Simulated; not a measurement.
# TlBiH6: what a guessed cell relaxes into

The task: take a trial cell of TlBiH6 to zero force and stress.

Program: an electronic-structure code. Level of theory: DFT PBE, scalar-relativistic, plane waves, PAW. These are calculated values, not measurements.

## Step 1: The starting structure

It takes space group Immm (No. 71, orthorhombic). Conventional cell: a = 4.511 Å, b = 5.556 Å, c = 8.621 Å, α = 90.00°, β = 90.00°, γ = 90.00°. Tl (site symmetry mmm) is surrounded by 12 H at 2.80 to 3.09 Å. Bi (site symmetry mmm) is surrounded by 12 H at 2.63 to 2.80 Å. H (site symmetry -1) has 6 H at 1.96 to 2.78 Å and 2 Tl at 2.80 Å and 2 Bi at 2.80 Å as nearest neighbours. H (site symmetry mm2) is surrounded by 5 H at 1.96 to 2.72 Å and 2 Bi at 2.63 Å.

As a file:

```cif
data_structure
_symmetry_space_group_name_H-M 'Immm'
_symmetry_Int_Tables_number 71
_cell_length_a 4.5108
_cell_length_b 5.5565
_cell_length_c 8.6207
_cell_angle_alpha 90.000
_cell_angle_beta 90.000
_cell_angle_gamma 90.000
_cell_volume 216.07
loop_
_atom_site_label
_atom_site_type_symbol
_atom_site_symmetry_multiplicity
_atom_site_Wyckoff_symbol
_atom_site_fract_x
_atom_site_fract_y
_atom_site_fract_z
_atom_site_occupancy
Tl1 Tl 2 c 0.50000 0.50000 0.00000 1
Bi1 Bi 2 a 0.00000 0.00000 0.00000 1
H1 H 8 k 0.25000 0.25000 0.75000 1
H2 H 4 j 0.00000 0.50000 0.65752 1
```

Recipe of the guess: random cell by space group and Wyckoff sites (Immm, No. 71). Its size is a rough estimate.

## Step 2: Probe: one point on a coarse mesh

Contents of input.yaml:

```yaml
crystal:
  lattice:
    - [-2.25541322, 2.77824405, 4.31036818]
    - [2.25541322, -2.77824405, 4.31036818]
    - [2.25541322, 2.77824405, -4.31036818]
  atoms:
    - { symbol: Tl, position: [0.5, 0.5, 0.0] }
    - { symbol: Bi, position: [0.0, 0.0, 0.0] }
    - { symbol: H, position: [0.0, 0.0, 0.5] }
    - { symbol: H, position: [0.0, 0.5, 0.0] }
    - { symbol: H, position: [0.5, 0.5, 0.5] }
    - { symbol: H, position: [0.5, 0.0, 0.0] }
    - { symbol: H, position: [0.15751603, 0.65751603, 0.5] }
    - { symbol: H, position: [0.84248397, 0.34248397, 0.5] }
basis:
  ecutwfc: 420
kpoints:
  mp_grid: { grid: [6, 6, 6] }
hamiltonian:
  xc: pbe
scf:
  occupations: { method: gaussian, width: 0.1 }
  lower_state_search: "off"
output:
  forces: true
  stress: true
  eigenvalues: true
```

Command:

```
$ dft run input.yaml --threads 1 --pin off --max-ram 2560MiB --backend cpu --events-out ev --progress --plain --runs-dir out
```

The log of the run (excerpt; [...] marks lines left out):

```text
[...]
SCF converged after 7 iterations
Free energy (F): -23927.507163 eV
[...]
E sigma→0 (E₀):  -23927.499992 eV
Entropy (-TS):   -0.014343 eV (-1.793 meV/atom)
Fermi energy:    5.034168 eV
[...]
--- Forces (eV/Å), atoms counted from 1 ---
  atom   1  Tl     0.00000000     0.00000000     0.00000000
  atom   2  Bi     0.00000000     0.00000000     0.00000000
  atom   3  H     -0.00000000     0.00000000    -0.00000000
  atom   4  H      0.00000000     0.00000000     0.00000000
  atom   5  H      0.00000000     0.00000000    -0.00000000
  atom   6  H      0.00000000     0.00000000    -0.00000000
  atom   7  H      0.00000000     0.00000000     0.21346296
  atom   8  H      0.00000000     0.00000000    -0.21346296
[...]
--- Stress (GPa, compression-positive) ---
       -7.790186       0.000000       0.000000
        0.000000      -5.422243       0.000000
        0.000000       0.000000     -11.198999
  P = ⅓ Tr σ = -8.1371 GPa (-81.371 kbar)
--- Band table (eV; the first three rows and the last of 46) ---
  k-point 0: bands = ["-18.0721", "-18.0555", "-18.0470", "-18.0467", "-18.0433", "-6.3583", "-5.7942", "-5.7884", "-5.7504", "-5.7285", "-5.6772", "-0.6903", "2.2625", "2.5694", "2.6646", "3.5345", "4.6114", "4.8477", "5.8554", "6.1593", "6.1758", "7.1173", "9.6578", "9.6926", "12.1411"]
[...]
```

Run time: 5.3 s. Hardware: 1 thread of Intel Xeon 6975P-C (Granite Rapids), shared host; peak memory 0.47 GiB.

Read-out: pressure -8.1 GPa, largest force 0.21 eV/Å, gap on this mesh none (metal). A cheap, loose relaxation comes first.

## Step 3: A loose first relaxation

input.yaml: that of step 2 with these lines changed.

```diff
@@ -27 +27,6 @@
   eigenvalues: true
+relax:
+  adjacent_minimum: "off"
+  f_tol: 0.04
+  max_steps: 70
+  cell: { stress_tol: 0.4 }
```

Command:

```
$ dft run input.yaml --threads 1 --pin off --max-ram 2560MiB --backend cpu --events-out ev --progress --plain --runs-dir out
```

The log of the run:

```text
Warning: RAYON_NUM_THREADS=1 ignored (pool sized by the plan → 1); use --threads N
Engine: dft, x86_64-unknown-linux-gnu
Pseudopotentials: kind: paw
Pseudopotential: Tl, paw, valence charge 13, recommended cutoff 420 eV (normal), Tl.paw
Pseudopotential: Bi, paw, valence charge 15, recommended cutoff 420 eV (normal), Bi.paw
Pseudopotential: H, paw, valence charge 1, recommended cutoff 420 eV (normal), H.paw
Functional definition: PBE
  parameter kappa = 0.804
  parameter beta = 0.06672455060314922
  exchange = pbe_x(kappa = kappa, mu = beta*pi^2/3)
  correlation = pbe_c(beta = beta)
Crystal: 8 atoms, lattice volume = 108.037 Å³
Basis set: ecut = 420 eV, 2121 PW (Γ), exchange–correlation on 80×80×80 points (8 copies of the dense FFT grid, shifted against one another)
Bands: 25, of which v1, the nominal top of the filled ones, is band 17 counted from 1 (16 counted from 0)
Symmetry: 8 space group operations
Space group: Immm (ITA 71), of the structure as read, at distance tolerance 4.8e-5 Å
k-points: 46 of 216
Non-local potential: Tl, projectors of the file, l = 0: 2, l = 1: 2, l = 2: 2, l = 3: 1
Non-local potential: Bi, projectors of the file, l = 0: 2, l = 1: 2, l = 2: 2, l = 3: 2
Non-local potential: H, projectors of the file, l = 0: 2, l = 1: 1
PAW form: soft (Blöchl's): semilocal exchange-correlation on the pseudo side does not see the compensation charge
PAW one-centre angular grid: Tl, 590 points (default); XC on 64 Gauss nodes
PAW one-centre angular grid: Bi, 590 points (default); XC on 64 Gauss nodes
PAW one-centre angular grid: H, 110 points (default); XC on 64 Gauss nodes
Initial density: superposition of atomic densities (neutral atoms: chi_scale 0, normalization atom), corrected by the library's trained network
Initial wavefunctions: pseudopotential atomic-orbital guess
Functional: x = pbe(κ = 0.804, μ = 0.2195149727645171), c = pbe(β = 0.06672455060314922)
SCF iter   1: F=—  HF=-23927.507505 eV  |F-HF|=—  |Δ(HF+E_count)|=         —  Δρ=2.09e-3  dr2=6.23e-3  ethr=1.77e-3  ⟨swp⟩=7.1  Hψ=5820  notcnv=0  defer=4
preconditioner: auto → Kerker (q_TF=auto, 2.250 Å⁻¹)  [metal: Δε(μ)=0.048 eV  Ē_g=10.686 eV  σ=0.100 eV  W_gap=0.27  n_scr=14 (ndim 8)  ℏωp=17.5 eV  f_vac=0.000  D(μ)=2.73/eV (n_scr^D=14)]
SCF iter   2: F=—  HF=-23927.506488 eV  |F-HF|=—  |Δ(HF+E_count)|=   1.02e-3  Δρ=9.50e-4  dr2=1.27e-3  ethr=1.83e-5  ⟨swp⟩=2.4  Hψ=2166  notcnv=0  defer=6
SCF iter   3: F=—  HF=-23927.507118 eV  |F-HF|=—  |Δ(HF+E_count)|=   6.29e-4  Δρ=3.38e-4  dr2=1.65e-4  ethr=3.73e-6  ⟨swp⟩=2.5  Hψ=1886  notcnv=0  defer=6
SCF iter   4: F=—  HF=-23927.507150 eV  |F-HF|=—  |Δ(HF+E_count)|=   3.26e-5  Δρ=1.37e-4  dr2=3.94e-5  ethr=4.84e-7  ⟨swp⟩=2.0  Hψ=1612  notcnv=0  defer=6
SCF iter   5: F=—  HF=-23927.507161 eV  |F-HF|=—  |Δ(HF+E_count)|=   1.11e-5  Δρ=3.99e-5  dr2=3.51e-6  ethr=1.16e-7  ⟨swp⟩=2.2  Hψ=1479  notcnv=0  defer=6
SCF iter   6: F=—  HF=-23927.507163 eV  |F-HF|=—  |Δ(HF+E_count)|=   1.28e-6  Δρ=1.22e-5  dr2=3.84e-7  ethr=1.03e-8  ⟨swp⟩=2.3  Hψ=1636  notcnv=0  defer=6
SCF iter   7: F=-23927.507163 eV  HF=-23927.507163 eV  |F-HF|=2.94e-9  |Δ(HF+E_count)|=   2.23e-7  Δρ=4.79e-6  dr2=2.88e-8  ethr=2.94e-10  ⟨swp⟩=9.5  Hψ=5534  notcnv=0
SCF 1 converged in 7 iterations: F = -23927.507163 eV  dr2 = 2.88e-8
relax step   1: F+E_penalty+E_count = -23927.50716285 eV  Δ(F+E_penalty+E_count) = +0.000e0 eV  max|allowed force component| = 2.135e-1 eV/Å  Δτ_max = 0.0000 Å  P = -8.137 GPa  Ω = 108.037 Å³  (7 SCF iters, dr2 threshold 1.00e-7 eV, accepted)
Crystal: 8 atoms, lattice volume = 97.449 Å³
Basis set: ecut = 420 eV, 1883 PW (Γ), exchange–correlation on 80×80×80 points (8 copies of the dense FFT grid, shifted against one another)
Initial density: handed on by an earlier stage of this run
Initial wavefunctions: those handed on with the density
iter 1 solved again at ethr=1.08e-4 eV; its pass at ethr=3.10e-3 eV (dr2=3.68e-2 eV) is discarded
SCF iter   1: F=—  HF=-23928.063793 eV  |F-HF|=—  |Δ(HF+E_count)|=         —  Δρ=4.82e-3  dr2=3.75e-2  ethr=1.08e-4  ⟨swp⟩=1.5  Hψ=6866  notcnv=0
preconditioner: auto → Kerker (q_TF=auto, 2.289 Å⁻¹)  [metal: Δε(μ)=0.011 eV  Ē_g=11.085 eV  σ=0.100 eV  W_gap=0.06  n_scr=14 (ndim 8)  ℏωp=18.4 eV  f_vac=0.000  D(μ)=3.15/eV (n_scr^D=24)]
SCF iter   2: F=—  HF=-23928.057207 eV  |F-HF|=—  |Δ(HF+E_count)|=   6.59e-3  Δρ=2.07e-3  dr2=8.04e-3  ethr=1.08e-4  ⟨swp⟩=1.0  Hψ=1150  notcnv=0
SCF iter   3: F=—  HF=-23928.055552 eV  |F-HF|=—  |Δ(HF+E_count)|=   1.66e-3  Δρ=4.24e-4  dr2=2.49e-4  ethr=2.36e-5  ⟨swp⟩=1.3  Hψ=1165  notcnv=0
SCF iter   4: F=—  HF=-23928.055597 eV  |F-HF|=—  |Δ(HF+E_count)|=   4.56e-5  Δρ=1.34e-4  dr2=2.00e-5  ethr=7.33e-7  ⟨swp⟩=2.1  Hψ=1374  notcnv=0
SCF iter   5: F=—  HF=-23928.055604 eV  |F-HF|=—  |Δ(HF+E_count)|=   6.85e-6  Δρ=2.92e-5  dr2=1.06e-6  ethr=5.87e-8  ⟨swp⟩=2.3  Hψ=1839  notcnv=0
SCF iter   6: F=-23928.055605 eV  HF=-23928.055605 eV  |F-HF|=4.51e-8  |Δ(HF+E_count)|=   6.92e-7  Δρ=1.01e-5  dr2=1.89e-7  ethr=2.35e-9  ⟨swp⟩=6.0  Hψ=5096  notcnv=0
SCF 2 converged in 6 iterations: F = -23928.055605 eV  dr2 = 1.89e-7
relax step   2: F+E_penalty+E_count = -23928.05560487 eV  Δ(F+E_penalty+E_count) = -5.484e-1 eV  max|allowed force component| = 2.803e-1 eV/Å  Δτ_max = 0.0271 Å  P = -6.078 GPa  Ω = 97.449 Å³  energy of the carried Pulay correction = +7.450e-3 eV  (6 SCF iters, dr2 threshold 8.00e-7 eV, accepted)
Crystal: 8 atoms, lattice volume = 88.553 Å³
Basis set: ecut = 420 eV, 1735 PW (Γ), exchange–correlation on 80×80×80 points (8 copies of the dense FFT grid, shifted against one another)
iter 1 solved again at ethr=1.40e-4 eV; its pass at ethr=3.10e-3 eV (dr2=4.77e-2 eV) is discarded
SCF iter   1: F=—  HF=-23928.421362 eV  |F-HF|=—  |Δ(HF+E_count)|=         —  Δρ=5.91e-3  dr2=4.84e-2  ethr=1.40e-4  ⟨swp⟩=1.3  Hψ=6647  notcnv=0
preconditioner: auto → Kerker (q_TF=auto, 2.326 Å⁻¹)  [metal: Δε(μ)=0.026 eV  Ē_g=16.113 eV  σ=0.100 eV  W_gap=0.15  n_scr=14 (ndim 8)  ℏωp=23.0 eV  f_vac=0.000  D(μ)=2.49/eV (n_scr^D=14)]
SCF iter   2: F=—  HF=-23928.412545 eV  |F-HF|=—  |Δ(HF+E_count)|=   8.82e-3  Δρ=2.66e-3  dr2=1.17e-2  ethr=1.40e-4  ⟨swp⟩=1.0  Hψ=1150  notcnv=0
SCF iter   3: F=—  HF=-23928.409911 eV  |F-HF|=—  |Δ(HF+E_count)|=   2.63e-3  Δρ=5.52e-4  dr2=3.46e-4  ethr=3.44e-5  ⟨swp⟩=1.5  Hψ=1177  notcnv=0
SCF iter   4: F=—  HF=-23928.409961 eV  |F-HF|=—  |Δ(HF+E_count)|=   5.08e-5  Δρ=1.45e-4  dr2=2.05e-5  ethr=1.02e-6  ⟨swp⟩=2.0  Hψ=1369  notcnv=0
SCF iter   5: F=—  HF=-23928.409970 eV  |F-HF|=—  |Δ(HF+E_count)|=   8.46e-6  Δρ=2.94e-5  dr2=9.30e-7  ethr=6.03e-8  ⟨swp⟩=2.2  Hψ=1621  notcnv=0
SCF iter   6: F=-23928.409971 eV  HF=-23928.409971 eV  |F-HF|=1.12e-8  |Δ(HF+E_count)|=   7.49e-7  Δρ=9.05e-6  dr2=1.48e-7  ethr=2.35e-9  ⟨swp⟩=6.1  Hψ=5243  notcnv=0
SCF 3 converged in 6 iterations: F = -23928.409971 eV  dr2 = 1.48e-7
relax step   3: F+E_penalty+E_count = -23928.40997065 eV  Δ(F+E_penalty+E_count) = -3.544e-1 eV  max|allowed force component| = 3.469e-1 eV/Å  Δτ_max = 0.0763 Å  P = -2.926 GPa  Ω = 88.553 Å³  energy of the carried Pulay correction = +1.433e-2 eV  (6 SCF iters, dr2 threshold 8.00e-7 eV, accepted)
[... from here on, the SCF cycles and remarks between the steps are left out ...]
relax step   4: F+E_penalty+E_count = -23928.60682801 eV  Δ(F+E_penalty+E_count) = -1.969e-1 eV  max|allowed force component| = 3.035e-1 eV/Å  Δτ_max = 0.1905 Å  P = -0.077 GPa  Ω = 82.776 Å³  energy of the carried Pulay correction = +1.915e-2 eV  (6 SCF iters, dr2 threshold 8.00e-7 eV, accepted)
relax step   5: F+E_penalty+E_count = -23928.68320512 eV  Δ(F+E_penalty+E_count) = -7.638e-2 eV  max|allowed force component| = 9.541e-2 eV/Å  Δτ_max = 0.1938 Å  P = +0.331 GPa  Ω = 81.754 Å³  energy of the carried Pulay correction = +2.003e-2 eV  (5 SCF iters, dr2 threshold 8.00e-7 eV, accepted)
relax step   6: F+E_penalty+E_count = -23928.70636874 eV  Δ(F+E_penalty+E_count) = -2.316e-2 eV  max|allowed force component| = 6.818e-2 eV/Å  Δτ_max = 0.0705 Å  P = +0.348 GPa  Ω = 81.311 Å³  energy of the carried Pulay correction = +2.042e-2 eV  (6 SCF iters, dr2 threshold 8.00e-7 eV, accepted)
relax step   7: F+E_penalty+E_count = -23928.70931689 eV  Δ(F+E_penalty+E_count) = -2.948e-3 eV  max|allowed force component| = 2.613e-2 eV/Å  Δτ_max = 0.0644 Å  P = -0.173 GPa  Ω = 81.792 Å³  energy of the carried Pulay correction = +2.000e-2 eV  (5 SCF iters, dr2 threshold 7.56e-7 eV, accepted)
relax step   8: F+E_penalty+E_count = -23928.69858273 eV  Δ(F+E_penalty+E_count) = +1.073e-2 eV  max|allowed force component| = 2.603e-2 eV/Å  Δτ_max = 0.0000 Å  P = -0.281 GPa  Ω = 81.792 Å³  stress off target by 4.07e-1 GPa  SCF on the basis re-selected at this cell (its energy is not comparable with the rows above)  (5 SCF iters)
relax step   9: F+E_penalty+E_count = -23928.69994860 eV  Δ(F+E_penalty+E_count) = -1.366e-3 eV  max|allowed force component| = 6.375e-3 eV/Å  Δτ_max = 0.0101 Å  P = -0.063 GPa  Ω = 81.448 Å³  energy of the carried Pulay correction = +3.159e-4 eV  (4 SCF iters, dr2 threshold 4.14e-7 eV, accepted)
relax step  10: F+E_penalty+E_count = -23928.70539710 eV  Δ(F+E_penalty+E_count) = -5.448e-3 eV  max|allowed force component| = 4.306e-2 eV/Å  Δτ_max = 0.0063 Å  P = +0.270 GPa  Ω = 80.695 Å³  energy of the carried Pulay correction = +1.004e-3 eV  (7 SCF iters, accepted)
relax step  11: F+E_penalty+E_count = -23928.71010780 eV  Δ(F+E_penalty+E_count) = -4.711e-3 eV  max|allowed force component| = 8.377e-2 eV/Å  Δτ_max = 0.0237 Å  P = +1.105 GPa  Ω = 79.235 Å³  energy of the carried Pulay correction = +2.297e-3 eV  (6 SCF iters, dr2 threshold 8.00e-7 eV, accepted)
relax step  12: F+E_penalty+E_count = -23928.71676337 eV  Δ(F+E_penalty+E_count) = -6.656e-3 eV  max|allowed force component| = 9.213e-3 eV/Å  Δτ_max = 0.0378 Å  P = +0.247 GPa  Ω = 80.303 Å³  energy of the carried Pulay correction = +1.336e-3 eV  (4 SCF iters, dr2 threshold 8.00e-7 eV, accepted)
relax step  13: F+E_penalty+E_count = -23928.71716302 eV  Δ(F+E_penalty+E_count) = -3.996e-4 eV  max|allowed force component| = 5.204e-3 eV/Å  Δτ_max = 0.0139 Å  P = +0.046 GPa  Ω = 80.519 Å³  energy of the carried Pulay correction = +1.142e-3 eV  (5 SCF iters, dr2 threshold 4.24e-7 eV, accepted)
iter 1 solved again at ethr=8.21e-8 eV; its pass at ethr=3.10e-3 eV (dr2=2.79e-5 eV) is discarded
SCF iter   1: F=—  HF=-23928.716568 eV  |F-HF|=—  |Δ(HF+E_count)|=         —  Δρ=2.63e-4  dr2=2.44e-6  ethr=8.21e-8  ⟨swp⟩=3.1  Hψ=9281  notcnv=0
preconditioner: auto → Kerker (q_TF=auto, 2.363 Å⁻¹)  [metal: Δε(μ)=0.031 eV  Ē_g=16.627 eV  σ=0.100 eV  W_gap=0.17  n_scr=14 (ndim 8)  ℏωp=24.1 eV  f_vac=0.000  D(μ)=1.51/eV (n_scr^D=10)]
SCF iter   2: F=—  HF=-23928.716800 eV  |F-HF|=—  |Δ(HF+E_count)|=   2.32e-4  Δρ=1.35e-4  dr2=7.00e-7  ethr=7.19e-9  ⟨swp⟩=2.0  Hψ=1415  notcnv=0
SCF iter   3: F=—  HF=-23928.716879 eV  |F-HF|=—  |Δ(HF+E_count)|=   7.88e-5  Δρ=3.48e-6  dr2=7.18e-9  ethr=2.06e-9  ⟨swp⟩=2.0  Hψ=1671  notcnv=0
SCF iter   4: F=-23928.716879 eV  HF=-23928.716879 eV  |F-HF|=5.46e-11  |Δ(HF+E_count)|=   3.68e-8  Δρ=9.67e-7  dr2=1.55e-9  ethr=1.51e-11  ⟨swp⟩=5.8  Hψ=4819  notcnv=0
SCF 14 converged in 4 iterations: F = -23928.716879 eV  dr2 = 1.55e-9
relax step  14: F+E_penalty+E_count = -23928.71687893 eV  Δ(F+E_penalty+E_count) = +2.841e-4 eV  max|allowed force component| = 5.156e-3 eV/Å  Δτ_max = 0.0000 Å  P = +0.045 GPa  Ω = 80.519 Å³  stress off target by 7.40e-2 GPa  SCF on the basis re-selected at this cell (its energy is not comparable with the rows above)  (4 SCF iters)
basis re-selected at this cell: Δ(F+E_penalty+E_count) = +2.841e-4 eV, ΔP = -0.000 GPa vs the last step (what re-selecting the basis moved, of the pressure what is left beyond the Pulay correction that the steps carried, after the strain that the cell walked since its last selection, with what the two solves' SCF thresholds leave and, on support functions, any second-order correction that the steps lacked; it is no measure of the basis error at this ecutwfc). This SCF's stress stands 7.40e-2 GPa from its target on what of the cell is left free (relax.cell.stress_tol is 4.00e-1 GPa) and its largest allowed force component is 5.16e-3 eV/Å (relax.f_tol is 4.00e-2 eV/Å): within both
SCF converged after 4 iterations
Free energy (F): -23928.716879 eV
Harris-Foulkes:  -23928.716879 eV  (|F-HF|=5.46e-11)
Internal energy: -23928.709350 eV  (E = F + TS)
E sigma→0 (E₀):  -23928.713114 eV
Entropy (-TS):   -0.007529 eV (-0.941 meV/atom)
Fermi energy:    8.624361 eV
--- Per-component energies (eV) ---
  E_band       = -121.996006
  E_kinetic    = 707.834939
  E_local      = -2489.125769  (includes V_loc(G=0)·N_el)
  E_nonlocal   = 885.649740
  E_hartree    = 843.874345
  E_xc         = -432.945937
  E_vxc        = -352.449356  (∫ρ·V_xc dr)
  E_paw        = -20829.523663  (= ΣΔE_a)
  E_vpaw       = -561.648924  (= ΣTr[D̂ρ^β])
  E_aug_tail   = -0.005867  (compensation charges beyond the density's cutoff)
  E_ewald      = -2614.467138
  E_smearing   = -0.007529  (= −TS)
  E_closure    = -0.000000  (closes the sum)
  Σ components = -23928.716879   (vs F -23928.716879, Δ=0.00e0)
--- Forces (eV/Å), atoms counted from 1 ---
  atom   1  Tl     0.00000000     0.00000000     0.00000000
  atom   2  Bi     0.00000000     0.00000000     0.00000000
  atom   3  H      0.00000000     0.00000000     0.00000000
  atom   4  H      0.00000000     0.00000000     0.00000000
  atom   5  H      0.00000000     0.00000000     0.00000000
  atom   6  H      0.00000000    -0.00000000    -0.00000000
  atom   7  H      0.00000000     0.00000000    -0.00515579
  atom   8  H      0.00000000     0.00000000     0.00515579
  max |Σ_I F_I| component: 1.48e-30 eV/Å
--- Stress (GPa, compression-positive) ---
        0.074042       0.000000       0.000000
        0.000000       0.002545       0.000000
        0.000000       0.000000       0.059659
  P = ⅓ Tr σ = 0.0454 GPa (0.454 kbar)
--- Band table (eV; the first three rows and the last of 46) ---
  k-point 0: bands = ["-14.5498", "-14.5315", "-14.5097", "-14.5072", "-14.5027", "-4.2521", "-2.6860", "-2.6830", "-2.6576", "-2.6364", "-2.6045", "2.5032", "5.2732", "5.4058", "5.9549", "6.4639", "7.5925", "8.1759", "8.4674", "9.9390", "10.3168", "12.8942", "13.8656", "14.0516", "14.4778"]
  k-point 1: bands = ["-14.5475", "-14.5305", "-14.5115", "-14.5081", "-14.4961", "-3.9102", "-2.6940", "-2.6832", "-2.6527", "-2.6177", "-2.6176", "1.9202", "3.9147", "5.4411", "5.6772", "6.9116", "7.5592", "8.0458", "9.4027", "9.6286", "11.9424", "12.1892", "14.1251", "14.4897", "16.1106"]
  k-point 2: bands = ["-14.5443", "-14.5293", "-14.5145", "-14.5130", "-14.4828", "-3.4577", "-2.7114", "-2.6082", "-2.6035", "-2.5850", "-2.2152", "1.3017", "3.1669", "3.9758", "4.1585", "5.8102", "7.3613", "9.6927", "11.1107", "11.2904", "12.2601", "13.3723", "14.5256", "15.7821", "17.5256"]
  k-point 45: bands = ["-14.5490", "-14.5238", "-14.5056", "-14.5052", "-14.5037", "-3.4109", "-2.6979", "-2.6396", "-2.5721", "-2.5485", "-1.9689", "-0.6040", "3.0435", "3.2221", "5.3543", "6.2544", "9.8261", "10.5247", "11.6421", "12.2541", "13.7364", "15.7564", "15.7960", "16.0274", "17.5623"]
--- Relaxed structure (12 steps of the walk, 12 accepted, 2 SCFs on fresh bases) ---
  F+E_penalty+E_count = -23928.71687893 eV   max|allowed force component| = 5.156e-3 eV/Å   (the final SCF, on the basis selected at the relaxed cell)
  cell:  # Å, volume = 80.5195 Å³
    - [-2.055670087205368, 2.4786859447288423, 3.950626811057432]
    - [2.055670087205368, -2.4786859447288423, 3.950626811057432]
    - [2.055670087205368, 2.4786859447288423, -3.950626811057432]
  atoms:
    - { symbol: Tl, position: [0.4999999999999999, 0.4999999999999999, -5.074112983553254e-35] }
    - { symbol: Bi, position: [-4.024536660292456e-19, -4.0245366602924563e-19, -5.074112983553254e-35] }
    - { symbol: H, position: [0.0, 2.7755575615628914e-17, 0.4999999999999999] }
    - { symbol: H, position: [0.0, 0.4999999999999999, 2.7755575615628914e-17] }
    - { symbol: H, position: [0.4999999999999999, 0.4999999999999999, 0.4999999999999999] }
    - { symbol: H, position: [0.4999999999999999, -2.7755575615628914e-17, -2.7755575615628914e-17] }
    - { symbol: H, position: [0.23657865897922292, 0.7365786589792229, 0.4999999999999999] }
    - { symbol: H, position: [0.7634213410207769, 0.263421341020777, 0.49999999999999994] }
```

It took 50 s on 1 thread of Intel Xeon 6975P-C (Granite Rapids), shared host; peak memory 0.48 GiB.

Step by step:

```
step  E - E(step 1) (eV/cell)  largest force component (eV/Å)  pressure (GPa)  volume (Å³)
   1                   0.0000                          0.2135           -8.14       108.04
   2                  -0.5484                          0.2803           -6.08        97.45
   3                  -0.9028                          0.3469           -2.93        88.55
   4                  -1.0997                          0.3035           -0.08        82.78
   5                  -1.1760                          0.0954            0.33        81.75
   6                  -1.1992                          0.0682            0.35        81.31
   7                  -1.2022                          0.0261           -0.17        81.79
   8                  -1.1914                          0.0260           -0.28        81.79
   9                  -1.1928                          0.0064           -0.06        81.45
  10                  -1.1982                          0.0431            0.27        80.69
  11                  -1.2029                          0.0838            1.11        79.23
  12                  -1.2096                          0.0092            0.25        80.30
  13                  -1.2100                          0.0052            0.05        80.52
  14                  -1.2097                          0.0052            0.05        80.52
```

Step 1 is the start. Steps 8, 14 each repeat the geometry before them on a plane-wave basis chosen anew, so the energy can jump there without any move.

Lengths and angles in the start's conventional setting:

|  | before | after | change |
| --- | --- | --- | --- |
| a (Å) | 4.511 | 4.111 | -8.9 % |
| b (Å) | 5.556 | 4.957 | -10.8 % |
| c (Å) | 8.621 | 7.901 | -8.3 % |
| volume (Å³/atom) | 13.50 | 10.06 | -25.5 % |
| shortest distance (Å) | 1.959 | 1.614 | -17.6 % |
| space group (0.01 Å) | Immm | Immm | same |

The run keeps the 8 symmetry operations of the start, so it could not have lowered the symmetry.

[end of part 1 of 2]
